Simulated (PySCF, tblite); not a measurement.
# C₃H₆LiN: diradical character, part 2 of 4

tblite 0.8.0 and PySCF 2.14.0. Atoms count from 0. The steps go on from the part before.

### 8 Diradical character: HF/def2-SVP, geometry of multiplicity 3

What the job is given:

```
{"job": {"kind": "bs", "xc": "HF", "basis": "def2-SVP", "rks": true, "grid": 1}, "charge": 0, "high_spin_multiplicity": 3}
C      1.189809    -1.040608     0.076643
N      0.193051    -0.139903     0.270921
C     -1.175646    -0.575492     0.138185
C      0.434536     1.243481    -0.058791
Li     2.491453    -2.243507    -0.372534
H     -1.275590    -1.591256     0.544886
H     -1.850385     0.093044     0.699014
H     -1.511386    -0.595647    -0.921058
H      1.467314     1.506061     0.208742
H      0.297731     1.449073    -1.142301
H     -0.250037     1.899994     0.504266
```

Level: HF/def2-SVP high-spin, broken-symmetry and restricted single points, gas phase.

What it wrote:

```text
high-spin state, multiplicity 3
final grid: 87696 points
cycle   1  E = -178.6361661845  dE =  5.435e-01  |g| = 3.427e-01  |ddm| = 2.281e+00
cycle   2  E = -178.7092535785  dE = -7.309e-02  |g| = 2.099e-01  |ddm| = 5.677e-01
cycle   3  E = -178.7303210696  dE = -2.107e-02  |g| = 5.453e-02  |ddm| = 2.055e-01
cycle   4  E = -178.7344016042  dE = -4.081e-03  |g| = 2.235e-02  |ddm| = 1.262e-01
cycle   5  E = -178.7352260689  dE = -8.245e-04  |g| = 1.174e-02  |ddm| = 5.407e-02
cycle   6  E = -178.7358003937  dE = -5.743e-04  |g| = 6.974e-03  |ddm| = 5.685e-02
cycle   7  E = -178.7361156792  dE = -3.153e-04  |g| = 5.621e-03  |ddm| = 4.003e-02
cycle   8  E = -178.7365324706  dE = -4.168e-04  |g| = 5.511e-03  |ddm| = 5.730e-02
cycle   9  E = -178.7366152250  dE = -8.275e-05  |g| = 5.551e-03  |ddm| = 1.147e-02
cycle  10  E = -178.7366619899  dE = -4.676e-05  |g| = 5.634e-03  |ddm| = 6.989e-03
[... 15 cycles left out ...]
cycle  26  E = -178.7353595809  dE =  5.453e-05  |g| = 2.116e-03  |ddm| = 2.119e-02
cycle  27  E = -178.7352589799  dE =  1.006e-04  |g| = 2.296e-03  |ddm| = 3.875e-02
cycle  28  E = -178.7353568034  dE = -9.782e-05  |g| = 2.187e-03  |ddm| = 3.789e-02
cycle  29  E = -178.7354408283  dE = -8.402e-05  |g| = 2.319e-03  |ddm| = 3.240e-02
cycle  30  E = -178.7353523538  dE =  8.847e-05  |g| = 2.849e-03  |ddm| = 3.307e-02
cycle  31  E = -178.7354266951  dE = -7.434e-05  |g| = 2.730e-03  |ddm| = 2.781e-02
cycle  32  E = -178.7355235165  dE = -9.682e-05  |g| = 2.904e-03  |ddm| = 3.578e-02
cycle  33  E = -178.7348404353  dE =  6.831e-04  |g| = 8.164e-03  |ddm| = 2.282e-01
cycle  34  E = -178.7349595056  dE = -1.191e-04  |g| = 6.487e-03  |ddm| = 3.154e-02
cycle  35  E = -178.7348404341  dE =  1.191e-04  |g| = 8.890e-03  |ddm| = 2.910e-02
SCF not converged, last energy = -178.7348404341
restart with level shift 0.3
final grid: 87696 points
cycle   1  E = -178.7349055501  dE = -6.512e-05  |g| = 3.265e-03  |ddm| = 1.291e-02
cycle   2  E = -178.7349265455  dE = -2.100e-05  |g| = 2.313e-03  |ddm| = 7.431e-03
cycle   3  E = -178.7349428781  dE = -1.633e-05  |g| = 2.008e-03  |ddm| = 5.675e-03
cycle   4  E = -178.7349643259  dE = -2.145e-05  |g| = 1.823e-03  |ddm| = 7.444e-03
cycle   5  E = -178.7349838721  dE = -1.955e-05  |g| = 1.757e-03  |ddm| = 6.589e-03
cycle   6  E = -178.7350105267  dE = -2.665e-05  |g| = 1.719e-03  |ddm| = 8.989e-03
cycle   7  E = -178.7350304863  dE = -1.996e-05  |g| = 1.676e-03  |ddm| = 6.756e-03
cycle   8  E = -178.7350670135  dE = -3.653e-05  |g| = 1.773e-03  |ddm| = 1.277e-02
cycle   9  E = -178.7351187999  dE = -5.179e-05  |g| = 2.164e-03  |ddm| = 1.898e-02
cycle  10  E = -178.7351515742  dE = -3.277e-05  |g| = 1.766e-03  |ddm| = 1.163e-02
...
cycle  60  E = -178.7353350618  dE =  5.071e-05  |g| = 4.360e-03  |ddm| = 1.715e-02
cycle  61  E = -178.7351786390  dE =  1.564e-04  |g| = 8.001e-03  |ddm| = 4.730e-02
cycle  62  E = -178.7351178387  dE =  6.080e-05  |g| = 6.827e-03  |ddm| = 2.725e-02
cycle  63  E = -178.7352806772  dE = -1.628e-04  |g| = 4.024e-03  |ddm| = 5.643e-02
cycle  64  E = -178.7353321382  dE = -5.146e-05  |g| = 2.108e-03  |ddm| = 1.757e-02
cycle  65  E = -178.7354255436  dE = -9.341e-05  |g| = 3.393e-03  |ddm| = 3.813e-02
cycle  66  E = -178.7354321164  dE = -6.573e-06  |g| = 2.616e-03  |ddm| = 8.339e-03
cycle  67  E = -178.7354158638  dE =  1.625e-05  |g| = 3.378e-03  |ddm| = 6.221e-03
cycle  68  E = -178.7353986012  dE =  1.726e-05  |g| = 3.664e-03  |ddm| = 6.040e-03
cycle  69  E = -178.7354134382  dE = -1.484e-05  |g| = 2.752e-03  |ddm| = 4.833e-03
cycle  70  E = -178.7354362868  dE = -2.285e-05  |g| = 1.825e-03  |ddm| = 8.412e-03
SCF not converged, last energy = -178.7354362868

broken-symmetry state, M_S = 0, start: spins of the second site flipped
final grid: 40576 points
cycle   1  E = -178.7305057281  dE = -4.636e-03  |g| = 2.526e-02  |ddm| = 9.758e-02
cycle   2  E = -178.7312585184  dE = -7.528e-04  |g| = 1.251e-02  |ddm| = 4.724e-02
cycle   3  E = -178.7316886789  dE = -4.302e-04  |g| = 7.867e-03  |ddm| = 4.288e-02
cycle   4  E = -178.7318988396  dE = -2.102e-04  |g| = 6.315e-03  |ddm| = 2.327e-02
cycle   5  E = -178.7322186293  dE = -3.198e-04  |g| = 4.795e-03  |ddm| = 4.251e-02
cycle   6  E = -178.7324180812  dE = -1.995e-04  |g| = 3.722e-03  |ddm| = 3.308e-02
cycle   7  E = -178.7326612661  dE = -2.432e-04  |g| = 2.658e-03  |ddm| = 5.774e-02
cycle   8  E = -178.7327476184  dE = -8.635e-05  |g| = 1.956e-03  |ddm| = 3.172e-02
cycle   9  E = -178.7327975176  dE = -4.990e-05  |g| = 1.436e-03  |ddm| = 2.528e-02
cycle  10  E = -178.7328296454  dE = -3.213e-05  |g| = 9.188e-04  |ddm| = 2.296e-02
cycle  11  E = -178.7328464089  dE = -1.676e-05  |g| = 3.784e-04  |ddm| = 2.210e-02
cycle  12  E = -178.7328485515  dE = -2.143e-06  |g| = 1.854e-04  |ddm| = 7.162e-03
cycle  13  E = -178.7328489052  dE = -3.536e-07  |g| = 1.089e-04  |ddm| = 2.034e-03
cycle  14  E = -178.7328490389  dE = -1.337e-07  |g| = 8.091e-05  |ddm| = 1.089e-03
cycle  15  E = -178.7328491423  dE = -1.034e-07  |g| = 5.423e-05  |ddm| = 1.004e-03
cycle  16  E = -178.7328492196  dE = -7.724e-08  |g| = 3.159e-05  |ddm| = 1.394e-03
cycle  17  E = -178.7328492403  dE = -2.076e-08  |g| = 1.686e-05  |ddm| = 8.352e-04
cycle  18  E = -178.7328492424  dE = -2.089e-09  |g| = 1.036e-05  |ddm| = 3.413e-04
converged SCF energy = -178.7328492424

<S^2> high spin = 2.0494, broken symmetry = 1.0448
E(HS) - E(BS) = -567.79 cm-1
J_noodleman = 567.79 cm-1
J_unprojected = 283.90 cm-1
J_yamaguchi = 565.21 cm-1

restricted closed-shell singlet
final grid: 40576 points
cycle   1  E = -178.7118072898  dE = -6.470e-02  |g| = 2.516e-01  |ddm| = 9.921e-01
cycle   2  E = -178.7248893392  dE = -1.308e-02  |g| = 1.214e-01  |ddm| = 4.525e-01
cycle   3  E = -178.7294595287  dE = -4.570e-03  |g| = 1.606e-02  |ddm| = 1.489e-01
cycle   4  E = -178.7296133620  dE = -1.538e-04  |g| = 7.817e-03  |ddm| = 2.873e-02
cycle   5  E = -178.7296599994  dE = -4.664e-05  |g| = 2.133e-03  |ddm| = 2.100e-02
cycle   6  E = -178.7296632898  dE = -3.290e-06  |g| = 5.580e-04  |ddm| = 6.489e-03
cycle   7  E = -178.7296634881  dE = -1.983e-07  |g| = 1.214e-04  |ddm| = 1.754e-03
cycle   8  E = -178.7296635020  dE = -1.391e-08  |g| = 4.707e-05  |ddm| = 3.613e-04
cycle   9  E = -178.7296635041  dE = -2.125e-09  |g| = 1.554e-05  |ddm| = 1.267e-04
converged SCF energy = -178.7296635041
```

It took 1.7 s on 1 thread of Arm Neoverse V2, shared host; peak memory 0.39 GiB.

Diagnosis: the SCF of the high-spin state did not converge, so J is no result here.

### 9 Diradical character: M06-2X/def2-SVP, geometry of multiplicity 3

The job, as its differences from that of step 8:

```diff
@@ -1,2 +1,2 @@
-{"job": {"kind": "bs", "xc": "HF", "basis": "def2-SVP", "rks": true, "grid": 1}, "charge": 0, "high_spin_multiplicity": 3}
+{"job": {"kind": "bs", "xc": "M06-2X", "basis": "def2-SVP", "rks": true, "grid": 2}, "charge": 0, "high_spin_multiplicity": 3}
 C      1.189809    -1.040608     0.076643
```

Method: M06-2X/def2-SVP high-spin, broken-symmetry and restricted single points, gas phase.

What it wrote:

```text
high-spin state, multiplicity 3
coarse grid: 40576 points
cycle   1  E = -179.8058886793  dE =  4.151e-01  |g| = 2.181e-01  |ddm| = 2.280e+00
cycle   2  E = -179.8172773094  dE = -1.139e-02  |g| = 2.070e-01  |ddm| = 5.482e-01
cycle   3  E = -179.8420800521  dE = -2.480e-02  |g| = 2.718e-02  |ddm| = 2.858e-01
cycle   4  E = -179.8428638902  dE = -7.838e-04  |g| = 1.110e-02  |ddm| = 5.544e-02
cycle   5  E = -179.8429750876  dE = -1.112e-04  |g| = 5.226e-03  |ddm| = 2.152e-02
cycle   6  E = -179.8430156119  dE = -4.052e-05  |g| = 2.667e-03  |ddm| = 1.285e-02
cycle   7  E = -179.8430246893  dE = -9.077e-06  |g| = 9.429e-04  |ddm| = 6.369e-03
final grid: 87696 points
cycle   8  E = -179.8428166323  dE = -4.515e-06  |g| = 9.096e-04  |ddm| = 5.159e-03
cycle   9  E = -179.8428169645  dE = -3.322e-07  |g| = 9.395e-04  |ddm| = 2.137e-03
cycle  10  E = -179.8428173957  dE = -4.312e-07  |g| = 2.021e-04  |ddm| = 8.271e-04
cycle  11  E = -179.8428174902  dE = -9.453e-08  |g| = 6.285e-05  |ddm| = 8.307e-04
cycle  12  E = -179.8428175033  dE = -1.305e-08  |g| = 3.031e-05  |ddm| = 2.867e-04
cycle  13  E = -179.8428175078  dE = -4.577e-09  |g| = 1.572e-05  |ddm| = 1.749e-04
converged SCF energy = -179.8428175078

broken-symmetry state, M_S = 0, start: spins of the second site flipped
final grid: 87696 points
cycle   1  E = -179.8295267095  dE = -1.900e-03  |g| = 1.743e-02  |ddm| = 9.372e-02
cycle   2  E = -179.8297945129  dE = -2.678e-04  |g| = 1.380e-02  |ddm| = 4.122e-02
cycle   3  E = -179.8299321398  dE = -1.376e-04  |g| = 6.582e-03  |ddm| = 1.975e-02
cycle   4  E = -179.8300068189  dE = -7.468e-05  |g| = 1.982e-03  |ddm| = 2.172e-02
cycle   5  E = -179.8300175973  dE = -1.078e-05  |g| = 1.244e-03  |ddm| = 7.317e-03
cycle   6  E = -179.8300238636  dE = -6.266e-06  |g| = 5.731e-04  |ddm| = 6.626e-03
cycle   7  E = -179.8300265909  dE = -2.727e-06  |g| = 5.149e-04  |ddm| = 3.373e-03
cycle   8  E = -179.8300298542  dE = -3.263e-06  |g| = 5.327e-04  |ddm| = 3.958e-03
cycle   9  E = -179.8300270540  dE =  2.800e-06  |g| = 5.064e-04  |ddm| = 3.336e-03
cycle  10  E = -179.8300215508  dE =  5.503e-06  |g| = 4.192e-04  |ddm| = 8.233e-03
cycle  11  E = -179.8300208978  dE =  6.530e-07  |g| = 2.834e-04  |ddm| = 8.595e-03
cycle  12  E = -179.8300227721  dE = -1.874e-06  |g| = 1.621e-04  |ddm| = 9.023e-03
cycle  13  E = -179.8300234562  dE = -6.841e-07  |g| = 6.562e-05  |ddm| = 6.179e-03
cycle  14  E = -179.8300234773  dE = -2.109e-08  |g| = 2.782e-05  |ddm| = 6.303e-04
cycle  15  E = -179.8300235006  dE = -2.334e-08  |g| = 9.988e-06  |ddm| = 1.212e-03
cycle  16  E = -179.8300235011  dE = -5.127e-10  |g| = 4.748e-06  |ddm| = 1.027e-04
converged SCF energy = -179.8300235011

<S^2> high spin = 2.0055, broken symmetry = 1.0029
E(HS) - E(BS) = -2807.96 cm-1
J_noodleman = 2807.96 cm-1
J_unprojected = 1403.98 cm-1
J_yamaguchi = 2800.90 cm-1

restricted closed-shell singlet
final grid: 87696 points
cycle   1  E = -179.8348680904  dE =  5.444e-05  |g| = 2.290e-01  |ddm| = 5.587e-01
cycle   2  E = -179.8220795579  dE =  1.279e-02  |g| = 3.289e-01  |ddm| = 5.238e-01
cycle   3  E = -179.8490822847  dE = -2.700e-02  |g| = 2.222e-02  |ddm| = 3.019e-01
cycle   4  E = -179.8492383708  dE = -1.561e-04  |g| = 7.001e-03  |ddm| = 3.057e-02
cycle   5  E = -179.8492614621  dE = -2.309e-05  |g| = 2.014e-03  |ddm| = 1.392e-02
cycle   6  E = -179.8492637659  dE = -2.304e-06  |g| = 9.360e-04  |ddm| = 5.833e-03
cycle   7  E = -179.8492640661  dE = -3.002e-07  |g| = 8.823e-05  |ddm| = 1.806e-03
cycle   8  E = -179.8492640694  dE = -3.215e-09  |g| = 3.192e-05  |ddm| = 1.891e-04
converged SCF energy = -179.8492640694
```

Run time: 25 s. Hardware: 1 thread of Arm Neoverse V2, shared host; peak memory 0.49 GiB.

J and the spin gap of this run are not to be taken as properties: a closed-shell solution lies below the broken-symmetry one.

In short:

```tsv
quantity	value
closed shell less high spin	-4.0 kcal/mol
```

### 10 Diradical character: PBE0/def2-SVP, geometry of multiplicity 3

The job, as its differences from that of step 9:

```diff
@@ -1,2 +1,2 @@
-{"job": {"kind": "bs", "xc": "M06-2X", "basis": "def2-SVP", "rks": true, "grid": 2}, "charge": 0, "high_spin_multiplicity": 3}
+{"job": {"kind": "bs", "xc": "PBE0", "basis": "def2-SVP", "rks": true, "grid": 1}, "charge": 0, "high_spin_multiplicity": 3}
 C      1.189809    -1.040608     0.076643
```

Level: PBE0/def2-SVP high-spin, broken-symmetry and restricted single points, gas phase.

What it wrote:

```text
high-spin state, multiplicity 3
final grid: 40576 points
cycle   1  E = -179.7090952051  dE = -1.705e-03  |g| = 1.888e-02  |ddm| = 1.444e-01
cycle   2  E = -179.7090993395  dE = -4.134e-06  |g| = 2.236e-02  |ddm| = 4.604e-02
cycle   3  E = -179.7093378158  dE = -2.385e-04  |g| = 3.119e-03  |ddm| = 1.957e-02
cycle   4  E = -179.7093547809  dE = -1.697e-05  |g| = 1.589e-03  |ddm| = 9.728e-03
cycle   5  E = -179.7093736558  dE = -1.887e-05  |g| = 9.914e-04  |ddm| = 1.561e-02
cycle   6  E = -179.7093822750  dE = -8.619e-06  |g| = 6.128e-04  |ddm| = 9.447e-03
cycle   7  E = -179.7093915806  dE = -9.306e-06  |g| = 5.850e-04  |ddm| = 1.585e-02
cycle   8  E = -179.7093949503  dE = -3.370e-06  |g| = 1.725e-04  |ddm| = 1.304e-02
cycle   9  E = -179.7093951239  dE = -1.736e-07  |g| = 2.962e-05  |ddm| = 3.398e-03
cycle  10  E = -179.7093951246  dE = -6.796e-10  |g| = 1.115e-05  |ddm| = 7.368e-05
converged SCF energy = -179.7093951246

broken-symmetry state, M_S = 0, start: spins of the second site flipped
final grid: 40576 points
cycle   1  E = -179.6995033326  dE = -2.515e-03  |g| = 1.857e-02  |ddm| = 1.021e-01
cycle   2  E = -179.6994363446  dE =  6.699e-05  |g| = 2.444e-02  |ddm| = 5.253e-02
cycle   3  E = -179.6997924471  dE = -3.561e-04  |g| = 4.792e-03  |ddm| = 3.676e-02
cycle   4  E = -179.6998321428  dE = -3.970e-05  |g| = 2.832e-03  |ddm| = 1.874e-02
cycle   5  E = -179.6998461660  dE = -1.402e-05  |g| = 1.735e-03  |ddm| = 8.027e-03
cycle   6  E = -179.6998626566  dE = -1.649e-05  |g| = 1.244e-03  |ddm| = 1.526e-02
cycle   7  E = -179.6998709150  dE = -8.258e-06  |g| = 9.341e-04  |ddm| = 9.217e-03
cycle   8  E = -179.6998782659  dE = -7.351e-06  |g| = 8.218e-04  |ddm| = 8.634e-03
cycle   9  E = -179.6998786376  dE = -3.717e-07  |g| = 8.195e-04  |ddm| = 4.202e-04
cycle  10  E = -179.6998710838  dE =  7.554e-06  |g| = 7.062e-04  |ddm| = 1.117e-02
cycle  11  E = -179.6998700704  dE =  1.013e-06  |g| = 1.513e-04  |ddm| = 2.370e-02
cycle  12  E = -179.6998700295  dE =  4.093e-08  |g| = 4.859e-05  |ddm| = 4.262e-03
cycle  13  E = -179.6998700438  dE = -1.428e-08  |g| = 2.030e-05  |ddm| = 9.985e-04
cycle  14  E = -179.6998700449  dE = -1.115e-09  |g| = 1.293e-05  |ddm| = 3.425e-04
converged SCF energy = -179.6998700449

<S^2> high spin = 2.0068, broken symmetry = 1.0038
E(HS) - E(BS) = -2090.51 cm-1
J_noodleman = 2090.51 cm-1
J_unprojected = 1045.26 cm-1
J_yamaguchi = 2084.39 cm-1

restricted closed-shell singlet
final grid: 40576 points
cycle   1  E = -179.6753839801  dE =  1.748e-02  |g| = 3.336e-01  |ddm| = 8.307e-01
cycle   2  E = -179.5918599307  dE =  8.352e-02  |g| = 6.676e-01  |ddm| = 1.067e+00
cycle   3  E = -179.7078855083  dE = -1.160e-01  |g| = 7.004e-02  |ddm| = 6.392e-01
cycle   4  E = -179.7092989916  dE = -1.413e-03  |g| = 1.712e-02  |ddm| = 9.412e-02
cycle   5  E = -179.7093592151  dE = -6.022e-05  |g| = 3.069e-03  |ddm| = 1.519e-02
cycle   6  E = -179.7093617617  dE = -2.547e-06  |g| = 8.885e-04  |ddm| = 3.844e-03
cycle   7  E = -179.7093619550  dE = -1.932e-07  |g| = 2.804e-04  |ddm| = 1.071e-03
cycle   8  E = -179.7093619797  dE = -2.474e-08  |g| = 5.379e-05  |ddm| = 4.878e-04
cycle   9  E = -179.7093619806  dE = -8.596e-10  |g| = 1.032e-05  |ddm| = 8.590e-05
converged SCF energy = -179.7093619806
```

Run time: 6.9 s. Hardware: 1 thread of Arm Neoverse V2, shared host; peak memory 0.49 GiB.

J and the spin gap of this run are not to be taken as properties: a closed-shell solution lies below the broken-symmetry one.

Key values:

```tsv
quantity	value
closed shell less high spin	0.0 kcal/mol
```

### 11 Diradical character: M06-2X/def2-SVP, X2C, grid 1, geometry of multiplicity 3

The job, as its differences from that of step 10:

```diff
@@ -1,2 +1,2 @@
-{"job": {"kind": "bs", "xc": "PBE0", "basis": "def2-SVP", "rks": true, "grid": 1}, "charge": 0, "high_spin_multiplicity": 3}
+{"job": {"kind": "bs", "xc": "M06-2X", "basis": "def2-SVP", "rks": true, "grid": 1, "x2c": true}, "charge": 0, "high_spin_multiplicity": 3}
 C      1.189809    -1.040608     0.076643
```

Level: M06-2X/def2-SVP high-spin, broken-symmetry and restricted single points, scalar X2C, gas phase.

What it wrote:

```text
high-spin state, multiplicity 3
final grid: 40576 points
cycle   1  E = -179.8748405606  dE =  4.190e-01  |g| = 2.180e-01  |ddm| = 2.278e+00
cycle   2  E = -179.8861888272  dE = -1.135e-02  |g| = 2.067e-01  |ddm| = 5.502e-01
cycle   3  E = -179.9110357159  dE = -2.485e-02  |g| = 2.718e-02  |ddm| = 2.875e-01
cycle   4  E = -179.9118198702  dE = -7.842e-04  |g| = 1.096e-02  |ddm| = 5.539e-02
cycle   5  E = -179.9119303884  dE = -1.105e-04  |g| = 5.162e-03  |ddm| = 2.155e-02
cycle   6  E = -179.9119702094  dE = -3.982e-05  |g| = 2.674e-03  |ddm| = 1.275e-02
cycle   7  E = -179.9119792230  dE = -9.014e-06  |g| = 9.533e-04  |ddm| = 6.348e-03
cycle   8  E = -179.9119807497  dE = -1.527e-06  |g| = 2.873e-04  |ddm| = 2.887e-03
cycle   9  E = -179.9119809048  dE = -1.551e-07  |g| = 7.742e-05  |ddm| = 1.125e-03
cycle  10  E = -179.9119809146  dE = -9.703e-09  |g| = 2.505e-05  |ddm| = 2.802e-04
converged SCF energy = -179.9119809146

broken-symmetry state, M_S = 0, start: spins of the second site flipped
final grid: 40576 points
cycle   1  E = -179.8987341409  dE = -1.910e-03  |g| = 1.741e-02  |ddm| = 9.427e-02
cycle   2  E = -179.8990121814  dE = -2.780e-04  |g| = 1.375e-02  |ddm| = 4.167e-02
cycle   3  E = -179.8991544250  dE = -1.422e-04  |g| = 6.642e-03  |ddm| = 2.018e-02
cycle   4  E = -179.8992422733  dE = -8.785e-05  |g| = 2.179e-03  |ddm| = 2.356e-02
cycle   5  E = -179.8992632955  dE = -2.102e-05  |g| = 1.611e-03  |ddm| = 9.761e-03
cycle   6  E = -179.8992843103  dE = -2.101e-05  |g| = 1.299e-03  |ddm| = 1.033e-02
cycle   7  E = -179.8992891311  dE = -4.821e-06  |g| = 1.322e-03  |ddm| = 2.244e-03
cycle   8  E = -179.8992483409  dE =  4.079e-05  |g| = 9.953e-04  |ddm| = 2.183e-02
cycle   9  E = -179.8992200852  dE =  2.826e-05  |g| = 5.999e-04  |ddm| = 2.732e-02
cycle  10  E = -179.8992185190  dE =  1.566e-06  |g| = 4.406e-04  |ddm| = 1.044e-02
cycle  11  E = -179.8992220971  dE = -3.578e-06  |g| = 3.198e-04  |ddm| = 9.361e-03
cycle  12  E = -179.8992246364  dE = -2.539e-06  |g| = 1.420e-04  |ddm| = 8.254e-03
cycle  13  E = -179.8992253397  dE = -7.033e-07  |g| = 1.059e-04  |ddm| = 3.983e-03
cycle  14  E = -179.8992256620  dE = -3.222e-07  |g| = 6.335e-05  |ddm| = 3.631e-03
cycle  15  E = -179.8992257048  dE = -4.286e-08  |g| = 1.517e-05  |ddm| = 1.579e-03
cycle  16  E = -179.8992257066  dE = -1.770e-09  |g| = 6.966e-06  |ddm| = 2.899e-04
converged SCF energy = -179.8992257066

<S^2> high spin = 2.0054, broken symmetry = 1.0029
E(HS) - E(BS) = -2799.44 cm-1
J_noodleman = 2799.44 cm-1
J_unprojected = 1399.72 cm-1
J_yamaguchi = 2792.48 cm-1

restricted closed-shell singlet
final grid: 40576 points
cycle   1  E = -179.9039532444  dE =  1.338e-04  |g| = 2.298e-01  |ddm| = 5.611e-01
cycle   2  E = -179.8910349268  dE =  1.292e-02  |g| = 3.303e-01  |ddm| = 5.269e-01
cycle   3  E = -179.9183028544  dE = -2.727e-02  |g| = 2.229e-02  |ddm| = 3.035e-01
cycle   4  E = -179.9184599931  dE = -1.571e-04  |g| = 6.999e-03  |ddm| = 3.065e-02
cycle   5  E = -179.9184830237  dE = -2.303e-05  |g| = 2.022e-03  |ddm| = 1.381e-02
cycle   6  E = -179.9184853760  dE = -2.352e-06  |g| = 9.405e-04  |ddm| = 5.874e-03
cycle   7  E = -179.9184856845  dE = -3.085e-07  |g| = 9.241e-05  |ddm| = 1.837e-03
cycle   8  E = -179.9184856894  dE = -4.893e-09  |g| = 3.539e-05  |ddm| = 2.170e-04
converged SCF energy = -179.9184856894
```

Run time: 12 s. Hardware: 1 thread of Arm Neoverse V2, shared host; peak memory 0.49 GiB.

J and the spin gap of this run are not to be taken as properties: a closed-shell solution lies below the broken-symmetry one.

In short:

```tsv
quantity	value
closed shell less high spin	-4.1 kcal/mol
```

(Part 2 of 4 ends here.)
